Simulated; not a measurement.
# ThGe₂Os₂: a line through a two-coordinate scan

How does the energy of ThGe₂Os₂ (I4/mmm, No. 139; 5 atoms in the cell) vary with engineering shear strain yz, at engineering shear strain xz = −30.0 %?

Program: an electronic-structure code. Level of theory: DFT PBEsol, scalar-relativistic, plane waves, PAW. These are calculated values, not measurements.

### 1 The system as given

The structure is tetragonal, space group I4/mmm (No. 139). The conventional cell has a = 4.255 Å, b = 4.255 Å, c = 9.953 Å, α = 90.00°, β = 90.00°, γ = 90.00°. Th (site symmetry 4/mmm) has 10 Ge at 3.27 to 3.71 Å and 8 Os at 3.27 Å as nearest neighbours. Os (site symmetry -4m2) is surrounded by 4 Ge at 2.45 Å. Ge (site symmetry 4mm) has 4 Os at 2.45 Å and 1 Ge at 2.54 Å as nearest neighbours.

Coordinates:

```cif
data_structure
_symmetry_space_group_name_H-M 'P 1'
_symmetry_Int_Tables_number 1
_cell_length_a 5.8153
_cell_length_b 5.8153
_cell_length_c 5.8153
_cell_angle_alpha 137.079
_cell_angle_beta 137.079
_cell_angle_gamma 62.316
_cell_volume 90.10
loop_
_atom_site_label
_atom_site_type_symbol
_atom_site_fract_x
_atom_site_fract_y
_atom_site_fract_z
_atom_site_occupancy
Th1 Th 0.00000 0.00000 0.00000 1
Os1 Os 0.75000 0.25000 0.50000 1
Os2 Os 0.25000 0.75000 0.50000 1
Ge1 Ge 0.37241 0.37241 0.00000 1
Ge2 Ge 0.62759 0.62759 0.00000 1
```

This cell was relaxed beforehand with the same method: volume 18.02 Å³/atom, gap on the mesh none (metal).

### 2 The scan

The energy is mapped over two homogeneous strains (x along [1 0 0], y along [0 1 0], z along [0 0 1] of the conventional cell).

- engineering shear strain xz: 9 values from −30.0 to 30.0 %
- engineering shear strain yz: 9 values from −30.0 to 30.0 %

Nothing else is relaxed (fractional coordinates fixed). Energies count from the relaxed crystal. Points are written as (first, second).

### 3 The run at (−30.0 %, −30.0 %)

input.yaml reads:

```yaml
crystal:
  lattice:
    - [-2.8740130079, 1.3810991233, 4.9763796154]
    - [1.3810991233, -2.8740130079, 4.9763796154]
    - [2.8740130079, 2.8740130079, -5.6146464351]
  atoms:
    - { symbol: Th, position: [0.0, 0.0, 0.0] }
    - { symbol: Os, position: [0.75, 0.25, 0.5] }
    - { symbol: Os, position: [0.25, 0.75, 0.5] }
    - { symbol: Ge, position: [0.3724126872, 0.3724126872, 0.0] }
    - { symbol: Ge, position: [0.6275873128, 0.6275873128, 0.0] }
basis:
  ecutwfc: 420
kpoints:
  mp_grid: { grid: [14, 14, 14] }
hamiltonian:
  xc: pbesol
scf:
  occupations: { method: gaussian, width: 0.15 }
output:
  forces: true
  stress: true
  eigenvalues: true
```

Started as:

```sh
$ dft run input.yaml --threads 4 --pin off --max-ram 10240MiB --backend cpu --events-out ev --progress --plain --runs-dir out
```

What it wrote (excerpt; [...] marks lines left out):

```text
Warning: RAYON_NUM_THREADS=4 ignored (pool sized by the plan → 4); use --threads N
[...]
Pseudopotentials: kind: paw
Pseudopotential: Th, paw, valence charge 12, recommended cutoff 420 eV (normal), Th.paw
Pseudopotential: Os, paw, valence charge 16, recommended cutoff 420 eV (normal), Os.paw
Pseudopotential: Ge, paw, valence charge 14, recommended cutoff 420 eV (normal), Ge.paw
Functional definition: PBEsol
[...]
Crystal: 5 atoms, lattice volume = 86.048 Å³
Basis set: ecut = 420 eV, 1685 PW (Γ), FFT grids on a1+a3, a2+a3, −a1−a2−a3, exchange–correlation on 60×60×64 points (8 copies of the dense FFT grid, shifted against one another)
Bands: 44, of which v1, the nominal top of the filled ones, is band 36 counted from 1 (35 counted from 0)
Symmetry: 4 space group operations
Space group: C2/m (ITA 12), of the structure as read, at distance tolerance 4.4e-5 Å
k-points: 744 of 2744
[...]
SCF iter   1: F=—  HF=-44061.997454 eV  |F-HF|=—  |Δ(HF+E_count)|=         —  Δρ=6.19e-3  dr2=2.44e-2  ethr=1.77e-3  ⟨swp⟩=5.0  Hψ=108358  notcnv=0
[...]
SCF iter   7: F=-44061.993555 eV  HF=-44061.993555 eV  |F-HF|=1.19e-8  |Δ(HF+E_count)|=   1.15e-7  Δρ=3.59e-6  dr2=2.09e-8  ethr=1.39e-10  ⟨swp⟩=9.2  Hψ=132067  notcnv=0
[...]
SCF converged after 7 iterations
Free energy (F): -44061.993555 eV
[...]
E sigma→0 (E₀):  -44061.979817 eV
Entropy (-TS):   -0.027476 eV (-5.495 meV/atom)
Fermi energy:    19.128160 eV
[...]
--- Forces (eV/Å), atoms counted from 1 ---
  atom   1  Th     0.00000000     0.00000000     0.00000000
  atom   2  Os     5.31245429    -5.31245429     0.00000000
  atom   3  Os    -5.31245429     5.31245429     0.00000000
  atom   4  Ge     4.18290930     4.18290930     3.37611052
  atom   5  Ge    -4.18290930    -4.18290930    -3.37611052
[...]
--- Stress (GPa, compression-positive) ---
       41.908530      -1.290799      26.825798
       -1.290799      41.908530      26.825798
       26.825798      26.825798      28.018153
  P = ⅓ Tr σ = 37.2784 GPa (372.784 kbar)
--- Band table (eV; the first three rows and the last of 744) ---
[...]
```

It took 19 s on 4 threads of Intel Xeon Platinum 8559C (Emerald Rapids), shared host; peak memory 1.9 GiB.

On the map this point reads 1100 meV/atom.

### 4 Changing settings: n_extra_bands 16

Edit input.yaml of step 3 so:

```diff
@@ -19,5 +19,6 @@
   occupations: { method: gaussian, width: 0.15 }
+  n_extra_bands: 16
 output:
   forces: true
+  eigenvalues: true
   stress: true
-  eigenvalues: true
```

Started as:

```sh
$ dft run input.yaml --threads 4 --pin off --max-ram 10240MiB --backend cpu --events-out ev --progress --plain --runs-dir out
```

What it wrote (excerpt; [...] marks lines left out):

```text
Warning: RAYON_NUM_THREADS=4 ignored (pool sized by the plan → 4); use --threads N
[...]
scf.n_extra_bands = 16 over 36 filled bands (N_el = 72.0): the run solves 52 bands
[...]
[... 5 set-up lines as earlier in the session ...]
[...]
Crystal: 5 atoms, lattice volume = 86.048 Å³
Basis set: ecut = 420 eV, 1685 PW (Γ), FFT grids on a1+a3, a2+a3, −a1−a2−a3, exchange–correlation on 60×60×64 points (8 copies of the dense FFT grid, shifted against one another)
Bands: 52, of which v1, the nominal top of the filled ones, is band 36 counted from 1 (35 counted from 0)
[... 1 set-up line as earlier in the session ...]
[...]
SCF iter   7: F=-44061.993555 eV  HF=-44061.993555 eV  |F-HF|=1.10e-8  |Δ(HF+E_count)|=   1.36e-7  Δρ=3.61e-6  dr2=2.01e-8  ethr=1.39e-10  ⟨swp⟩=8.3  Hψ=162245  notcnv=0
[...]
SCF converged after 7 iterations
Free energy (F): -44061.993555 eV
[...]
E sigma→0 (E₀):  -44061.979817 eV
Entropy (-TS):   -0.027476 eV (-5.495 meV/atom)
Fermi energy:    19.128156 eV
[...]
--- Forces (eV/Å), atoms counted from 1 ---
  atom   1  Th     0.00000000     0.00000000     0.00000000
  atom   2  Os     5.31245877    -5.31245877     0.00000000
  atom   3  Os    -5.31245877     5.31245877     0.00000000
  atom   4  Ge     4.18291441     4.18291441     3.37611009
  atom   5  Ge    -4.18291441    -4.18291441    -3.37611009
[...]
--- Stress (GPa, compression-positive) ---
       41.908519      -1.290820      26.825770
       -1.290820      41.908519      26.825770
       26.825771      26.825771      28.018152
  P = ⅓ Tr σ = 37.2784 GPa (372.784 kbar)
--- Band table (eV; the first three rows and the last of 744) ---
[...]
```

It took 21 s on 4 threads of Intel Xeon Platinum 8559C (Emerald Rapids), shared host; peak memory 2.3 GiB.

| run | ending | energy change | pressure (GPa) | gap (eV) | force (eV/Å) | cycles | time |
| --- | --- | --- | --- | --- | --- | --- | --- |
| step 3 | converged | 0 | 37.3 | 0.00 | 7.51 | 7 | 19 s |
| variant | converged | 0.0 meV/atom | 37.3 | 0.00 | 7.51 | 7 | 21 s |

Same state: the changed band count leaves the energy within 0.5 meV/atom. Cost: the same number of cycles.

### 5 Grid point (−30.0 %, −22.5 %)

Edit input.yaml of step 3 so:

```diff
@@ -2,5 +2,5 @@
   lattice:
-    - [-2.8740130079, 1.3810991233, 4.9763796154]
-    - [1.3810991233, -2.8740130079, 4.9763796154]
-    - [2.8740130079, 2.8740130079, -5.6146464351]
+    - [-2.8740130079, 1.5677133589, 5.0561629679]
+    - [1.3810991233, -2.6873987723, 4.8965962629]
+    - [2.8740130079, 2.6873987723, -5.5348630826]
   atoms:
```

Started as:

```sh
$ dft run input.yaml --threads 4 --pin off --max-ram 10240MiB --backend cpu --events-out ev --progress --plain --runs-dir out
```

What it wrote (excerpt; [...] marks lines left out):

```text
Warning: RAYON_NUM_THREADS=4 ignored (pool sized by the plan → 4); use --threads N
[...]
[... 5 set-up lines as earlier in the session ...]
[...]
Crystal: 5 atoms, lattice volume = 86.935 Å³
Basis set: ecut = 420 eV, 1689 PW (Γ), FFT grids on a1+a3, a2+a3, −a1−a2−a3, exchange–correlation on 60×60×72 points (8 copies of the dense FFT grid, shifted against one another)
Bands: 44, of which v1, the nominal top of the filled ones, is band 36 counted from 1 (35 counted from 0)
Symmetry: 2 space group operations
Space group: P-1 (ITA 2), of the structure as read, at distance tolerance 4.4e-5 Å
k-points: 1376 of 2744
[...]
SCF iter   1: F=—  HF=-44063.133566 eV  |F-HF|=—  |Δ(HF+E_count)|=         —  Δρ=5.56e-3  dr2=2.05e-2  ethr=1.77e-3  ⟨swp⟩=4.9  Hψ=198070  notcnv=0
[...]
SCF iter   7: F=-44063.131343 eV  HF=-44063.131343 eV  |F-HF|=7.87e-9  |Δ(HF+E_count)|=   6.62e-8  Δρ=3.06e-6  dr2=1.44e-8  ethr=1.39e-10  ⟨swp⟩=8.9  Hψ=238450  notcnv=0
[...]
SCF converged after 7 iterations
Free energy (F): -44063.131343 eV
[...]
E sigma→0 (E₀):  -44063.117966 eV
Entropy (-TS):   -0.026754 eV (-5.351 meV/atom)
Fermi energy:    18.931476 eV
[...]
--- Forces (eV/Å), atoms counted from 1 ---
  atom   1  Th     0.00000000     0.00000000     0.00000000
  atom   2  Os     5.23838808    -3.56569945     0.64959474
  atom   3  Os    -5.23838808     3.56569945    -0.64959474
  atom   4  Ge     4.53150205     2.60369154     2.65469454
  atom   5  Ge    -4.53150205    -2.60369154    -2.65469454
[...]
--- Stress (GPa, compression-positive) ---
       39.311047      -0.432006      28.575535
       -0.432006      26.803566      19.586501
       28.575536      19.586502      21.408140
  P = ⅓ Tr σ = 29.1743 GPa (291.743 kbar)
--- Band table (eV; the first three rows and the last of 1376) ---
[...]
```

Wall time 35 s (4 threads of Intel Xeon Platinum 8559C (Emerald Rapids), shared host); peak memory 3.2 GiB.

That is 873 meV/atom from the zero.

### 6 The run at (−30.0 %, −15.0 %)

Edit input.yaml of step 5 so:

```diff
@@ -2,5 +2,5 @@
   lattice:
-    - [-2.8740130079, 1.5677133589, 5.0561629679]
-    - [1.3810991233, -2.6873987723, 4.8965962629]
-    - [2.8740130079, 2.6873987723, -5.5348630826]
+    - [-2.8740130079, 1.7543275944, 5.1359463203]
+    - [1.3810991233, -2.5007845368, 4.8168129105]
+    - [2.8740130079, 2.5007845368, -5.4550797302]
   atoms:
```

Started as:

```sh
$ dft run input.yaml --threads 4 --pin off --max-ram 10240MiB --backend cpu --events-out ev --progress --plain --runs-dir out
```

What it wrote (excerpt; [...] marks lines left out):

```text
Warning: RAYON_NUM_THREADS=4 ignored (pool sized by the plan → 4); use --threads N
[...]
[... 5 set-up lines as earlier in the session ...]
[...]
Crystal: 5 atoms, lattice volume = 87.568 Å³
Basis set: ecut = 420 eV, 1701 PW (Γ), FFT grids on a1+a3, a2+a3, −a1−a2−a3, exchange–correlation on 60×60×72 points (8 copies of the dense FFT grid, shifted against one another)
Bands: 44, of which v1, the nominal top of the filled ones, is band 36 counted from 1 (35 counted from 0)
[... 2 set-up lines as earlier in the session ...]
k-points: 1376 of 2744
[...]
SCF iter   1: F=—  HF=-44063.899273 eV  |F-HF|=—  |Δ(HF+E_count)|=         —  Δρ=5.29e-3  dr2=2.05e-2  ethr=1.77e-3  ⟨swp⟩=4.8  Hψ=196223  notcnv=0
[...]
SCF iter   7: F=-44063.897398 eV  HF=-44063.897398 eV  |F-HF|=3.64e-9  |Δ(HF+E_count)|=   4.41e-8  Δρ=2.69e-6  dr2=8.86e-9  ethr=1.39e-10  ⟨swp⟩=8.8  Hψ=237906  notcnv=0
[...]
SCF converged after 7 iterations
Free energy (F): -44063.897398 eV
[...]
E sigma→0 (E₀):  -44063.884025 eV
Entropy (-TS):   -0.026747 eV (-5.349 meV/atom)
Fermi energy:    18.806695 eV
[...]
--- Forces (eV/Å), atoms counted from 1 ---
  atom   1  Th     0.00000000     0.00000000     0.00000000
  atom   2  Os     5.21050517    -2.17416125     1.30666543
  atom   3  Os    -5.21050517     2.17416125    -1.30666543
  atom   4  Ge     4.75882498     1.48600211     2.13222965
  atom   5  Ge    -4.75882498    -1.48600211    -2.13222965
[...]
--- Stress (GPa, compression-positive) ---
       37.632975      -0.078951      30.179602
       -0.078951      16.417120      13.034352
       30.179602      13.034352      16.616664
  P = ⅓ Tr σ = 23.5556 GPa (235.556 kbar)
--- Band table (eV; the first three rows and the last of 1376) ---
[...]
```

Wall time 35 s (4 threads of Intel Xeon Platinum 8559C (Emerald Rapids), shared host); peak memory 3.3 GiB.

Energy on the map's scale: 720 meV/atom.

### 7 Point (−30.0 %, −7.5 %)

Edit input.yaml of step 6 so:

```diff
@@ -2,5 +2,5 @@
   lattice:
-    - [-2.8740130079, 1.7543275944, 5.1359463203]
-    - [1.3810991233, -2.5007845368, 4.8168129105]
-    - [2.8740130079, 2.5007845368, -5.4550797302]
+    - [-2.8740130079, 1.94094183, 5.2157296728]
+    - [1.3810991233, -2.3141703012, 4.737029558]
+    - [2.8740130079, 2.3141703012, -5.3752963777]
   atoms:
```

Started as:

```sh
$ dft run input.yaml --threads 4 --pin off --max-ram 10240MiB --backend cpu --events-out ev --progress --plain --runs-dir out
```

What it wrote (excerpt; [...] marks lines left out):

```text
Warning: RAYON_NUM_THREADS=4 ignored (pool sized by the plan → 4); use --threads N
[...]
[... 5 set-up lines as earlier in the session ...]
[...]
Crystal: 5 atoms, lattice volume = 87.948 Å³
Basis set: ecut = 420 eV, 1703 PW (Γ), FFT grids on a1+a3, a2+a3, −a1−a2−a3, exchange–correlation on 60×60×72 points (8 copies of the dense FFT grid, shifted against one another)
Bands: 44, of which v1, the nominal top of the filled ones, is band 36 counted from 1 (35 counted from 0)
[... 2 set-up lines as earlier in the session ...]
k-points: 1376 of 2744
[...]
SCF iter   1: F=—  HF=-44064.350968 eV  |F-HF|=—  |Δ(HF+E_count)|=         —  Δρ=5.06e-3  dr2=2.04e-2  ethr=1.77e-3  ⟨swp⟩=4.7  Hψ=194949  notcnv=0
[...]
SCF iter   7: F=-44064.349224 eV  HF=-44064.349224 eV  |F-HF|=2.90e-9  |Δ(HF+E_count)|=   3.80e-8  Δρ=2.55e-6  dr2=7.73e-9  ethr=1.39e-10  ⟨swp⟩=8.8  Hψ=234782  notcnv=0
[...]
SCF converged after 7 iterations
Free energy (F): -44064.349224 eV
[...]
E sigma→0 (E₀):  -44064.335533 eV
Entropy (-TS):   -0.027383 eV (-5.477 meV/atom)
Fermi energy:    18.728894 eV
[...]
--- Forces (eV/Å), atoms counted from 1 ---
  atom   1  Th     0.00000000     0.00000000     0.00000000
  atom   2  Os     5.21254879    -1.02491657     1.77418718
  atom   3  Os    -5.21254879     1.02491657    -1.77418718
  atom   4  Ge     4.88187359     0.66669538     1.82257516
  atom   5  Ge    -4.88187359    -0.66669538    -1.82257516
[...]
--- Stress (GPa, compression-positive) ---
       36.487656       0.043431      31.553370
        0.043431      10.345039       6.699756
       31.553370       6.699756      13.748040
  P = ⅓ Tr σ = 20.1936 GPa (201.936 kbar)
--- Band table (eV; the first three rows and the last of 1376) ---
[...]
```

It took 37 s on 4 threads of Intel Xeon Platinum 8559C (Emerald Rapids), shared host; peak memory 3.3 GiB.

Energy on the map's scale: 629 meV/atom.

### 8 Point (−30.0 %, 0.0 %)

Edit input.yaml of step 7 so:

```diff
@@ -2,5 +2,5 @@
   lattice:
-    - [-2.8740130079, 1.94094183, 5.2157296728]
-    - [1.3810991233, -2.3141703012, 4.737029558]
-    - [2.8740130079, 2.3141703012, -5.3752963777]
+    - [-2.8740130079, 2.1275560656, 5.2955130252]
+    - [1.3810991233, -2.1275560656, 4.6572462056]
+    - [2.8740130079, 2.1275560656, -5.2955130252]
   atoms:
```

Started as:

```sh
$ dft run input.yaml --threads 4 --pin off --max-ram 10240MiB --backend cpu --events-out ev --progress --plain --runs-dir out
```

What it wrote (excerpt; [...] marks lines left out):

```text
Warning: RAYON_NUM_THREADS=4 ignored (pool sized by the plan → 4); use --threads N
[...]
[... 5 set-up lines as earlier in the session ...]
[...]
Crystal: 5 atoms, lattice volume = 88.075 Å³
Basis set: ecut = 420 eV, 1709 PW (Γ), FFT grids on a1+a3, a2+a3, −a2, exchange–correlation on 60×60×72 points (8 copies of the dense FFT grid, shifted against one another)
Bands: 44, of which v1, the nominal top of the filled ones, is band 36 counted from 1 (35 counted from 0)
[... 2 set-up lines as earlier in the session ...]
k-points: 744 of 2744
[...]
SCF iter   1: F=—  HF=-44064.502298 eV  |F-HF|=—  |Δ(HF+E_count)|=         —  Δρ=4.92e-3  dr2=2.00e-2  ethr=1.77e-3  ⟨swp⟩=4.7  Hψ=105505  notcnv=0
[...]
SCF iter   7: F=-44064.500675 eV  HF=-44064.500675 eV  |F-HF|=3.00e-9  |Δ(HF+E_count)|=   3.66e-8  Δρ=2.56e-6  dr2=7.86e-9  ethr=1.39e-10  ⟨swp⟩=8.8  Hψ=123607  notcnv=0
[...]
SCF converged after 7 iterations
Free energy (F): -44064.500675 eV
[...]
E sigma→0 (E₀):  -44064.486675 eV
Entropy (-TS):   -0.027999 eV (-5.600 meV/atom)
Fermi energy:    18.703346 eV
[...]
--- Forces (eV/Å), atoms counted from 1 ---
  atom   1  Th     0.00000000     0.00000000     0.00000000
  atom   2  Os     5.21531811     0.00000000     1.94270079
  atom   3  Os    -5.21531811    -0.00000000    -1.94270079
  atom   4  Ge     4.92118295     0.00000000     1.72087370
  atom   5  Ge    -4.92118295    -0.00000000    -1.72087370
[...]
--- Stress (GPa, compression-positive) ---
       36.079309       0.000000      32.043589
        0.000000       8.361939       0.000000
       32.043590       0.000000      12.775472
  P = ⅓ Tr σ = 19.0722 GPa (190.722 kbar)
--- Band table (eV; the first three rows and the last of 744) ---
[...]
```

Wall time 21 s (4 threads of Intel Xeon Platinum 8559C (Emerald Rapids), shared host); peak memory 2 GiB.

That is 599 meV/atom from the zero.

### 9 The line in numbers

| engineering shear strain yz (%) | step | energy (meV/atom) | slope (meV/atom per %) | pressure (GPa) | largest force on an atom (eV/Å) |
| --- | --- | --- | --- | --- | --- |
| −30.0 | 3 | 1100 | −36 | 37.3 | 7.51 |
| −22.5 | 5 | 873 | −25 | 29.2 | 6.37 |
| −15.0 | 6 | 720 | −16 | 23.6 | 5.79 |
| −7.5 | 7 | 629 | −8 | 20.2 | 5.60 |
| 0.0 | 8 | 599 | 0 | 19.1 | 5.57 |
| 7.5 | – | 629 | 8 | 20.2 | 5.60 |
| 15.0 | – | 720 | 16 | 23.6 | 5.79 |
| 22.5 | – | 873 | 25 | 29.2 | 6.37 |
| 30.0 | – | 1100 | 36 | 37.3 | 7.51 |

Energies count from the relaxed crystal. Rows without a step come from runs not printed here or follow by symmetry. Slopes come from the forces and the stress, not from differences of energies.

| run | outcome |
| --- | --- |
| step 4, run with n_extra_bands 16 (against step 3) | 0.0 meV/atom |

Along the line the energy is lowest at 0.0 %, 599 meV/atom from the zero. A fit to energies and slopes at the lowest point and its two neighbours puts the minimum at 0.00 %, with a curvature of about 1.1 meV/atom per %². Divided by the reference volume, that is a stiffness of about 96 GPa for this pattern of strain, with the ions clamped. The highest point, at −30.0 %, lies 501 meV/atom above the lowest. This is one cut through a surface in two coordinates; the map's lowest point lies off it. These runs have no spin-orbit coupling; with Os, Th it would split and shift bands.
